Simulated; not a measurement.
**Cs4Nb3Re: a trial structure relaxed**

Aim: relax Cs4Nb3Re from this start, VCu3S4 type (P-43m, No. 215), and see where it ends.

Program: an electronic-structure code. Level of theory: DFT PBE, scalar-relativistic, plane waves, PAW. These are calculated values, not measurements.

1 further run of the same task is left out (it didn't finish).

**1. The system as given**

It takes space group P-43m (No. 215, cubic). The conventional cell has a = 6.544 Å, b = 6.544 Å, c = 6.544 Å, α = 90.00°, β = 90.00°, γ = 90.00°. Around Cs (site symmetry 3m) lie 1 Re at 2.66 Å and 3 Nb at 2.78 Å. Nb (site symmetry -42m) has 4 Cs at 2.78 Å in its first shell of neighbours. Re (site symmetry -43m) is surrounded by 4 Cs at 2.66 Å.

Structure file:

```xyz
8
Lattice="6.5435 0.0000 0.0000 0.0000 6.5435 0.0000 0.0000 0.0000 6.5435" Properties=species:S:1:pos:R:3 pbc="T T T"
Cs    1.5377    1.5377    1.5377
Cs    1.5377    5.0058    5.0058
Cs    5.0058    5.0058    1.5377
Cs    5.0058    1.5377    5.0058
Nb    3.2718    0.0000    0.0000
Nb    0.0000    3.2718    0.0000
Nb    0.0000    0.0000    3.2718
Re    0.0000    0.0000    0.0000
```

**2. Probe: one point at the start**

input.yaml

```yaml
crystal:
  lattice:
    - [6.5435235824, 0.0, 0.0]
    - [0.0, 6.5435235824, 0.0]
    - [0.0, 0.0, 6.5435235824]
  atoms:
    - { symbol: Cs, position: [0.235, 0.235, 0.235] }
    - { symbol: Cs, position: [0.235, 0.765, 0.765] }
    - { symbol: Cs, position: [0.765, 0.765, 0.235] }
    - { symbol: Cs, position: [0.765, 0.235, 0.765] }
    - { symbol: Nb, position: [0.5, 0.0, 0.0] }
    - { symbol: Nb, position: [0.0, 0.5, 0.0] }
    - { symbol: Nb, position: [0.0, 0.0, 0.5] }
    - { symbol: Re, position: [0.0, 0.0, 0.0] }
basis:
  ecutwfc: 420
kpoints:
  mp_grid: { grid: [4, 4, 4] }
hamiltonian:
  xc: pbe
scf:
  occupations: { method: gaussian, width: 0.1 }
  lower_state_search: "off"
output:
  forces: true
  stress: true
  eigenvalues: true
```

Run with:

```
$ dft run input.yaml --threads 1 --pin off --max-ram 2560MiB --backend cpu --events-out ev --progress --plain --runs-dir out
```

The log of the run, shortened:

```text
Warning: RAYON_NUM_THREADS=1 ignored (pool sized by the plan → 1); use --threads N
[...]
Pseudopotentials: kind: paw
Pseudopotential: Cs, paw, valence charge 9, recommended cutoff 420 eV (normal), Cs.paw
Pseudopotential: Nb, paw, valence charge 13, recommended cutoff 420 eV (normal), Nb.paw
Pseudopotential: Re, paw, valence charge 15, recommended cutoff 420 eV (normal), Re.paw
Functional definition: PBE
[...]
Crystal: 8 atoms, lattice volume = 280.179 Å³
Basis set: ecut = 420 eV, 5449 PW (Γ), exchange–correlation on 90×90×90 points (8 copies of the dense FFT grid, shifted against one another)
Bands: 54, of which v1, the nominal top of the filled ones, is band 45 counted from 1 (44 counted from 0)
[...]
Entropy (-TS):   -0.083979 eV (-10.497 meV/atom)
Fermi energy:    9.064971 eV
[...]
--- Forces (eV/Å), atoms counted from 1 ---
  atom   1  Cs     1.41233382     1.41233382     1.41233382
  atom   2  Cs     1.41233382    -1.41233382    -1.41233382
  atom   3  Cs    -1.41233382    -1.41233382     1.41233382
  atom   4  Cs    -1.41233382     1.41233382    -1.41233382
  atom   5  Nb    -0.00000000     0.00000000     0.00000000
  atom   6  Nb    -0.00000000    -0.00000000    -0.00000000
  atom   7  Nb    -0.00000000     0.00000000    -0.00000000
  atom   8  Re     0.00000000    -0.00000000     0.00000000
[...]
--- Stress (GPa, compression-positive) ---
        1.455005       0.000000       0.000000
        0.000000       1.455005       0.000000
        0.000000      -0.000000       1.455005
  P = ⅓ Tr σ = 1.4550 GPa (14.550 kbar)
--- Band table (eV; the first three rows and the last of 10) ---
[...]
```

Wall time 13 s (1 thread of Arm Neoverse V2, shared host); peak memory 0.49 GiB.

Read-out: pressure 1.5 GPa, largest force 2.45 eV/Å, gap on this mesh none (metal). Stress or forces are large, so a loose relaxation on a coarse mesh comes first.

(Part 1 of 3 ends here.)
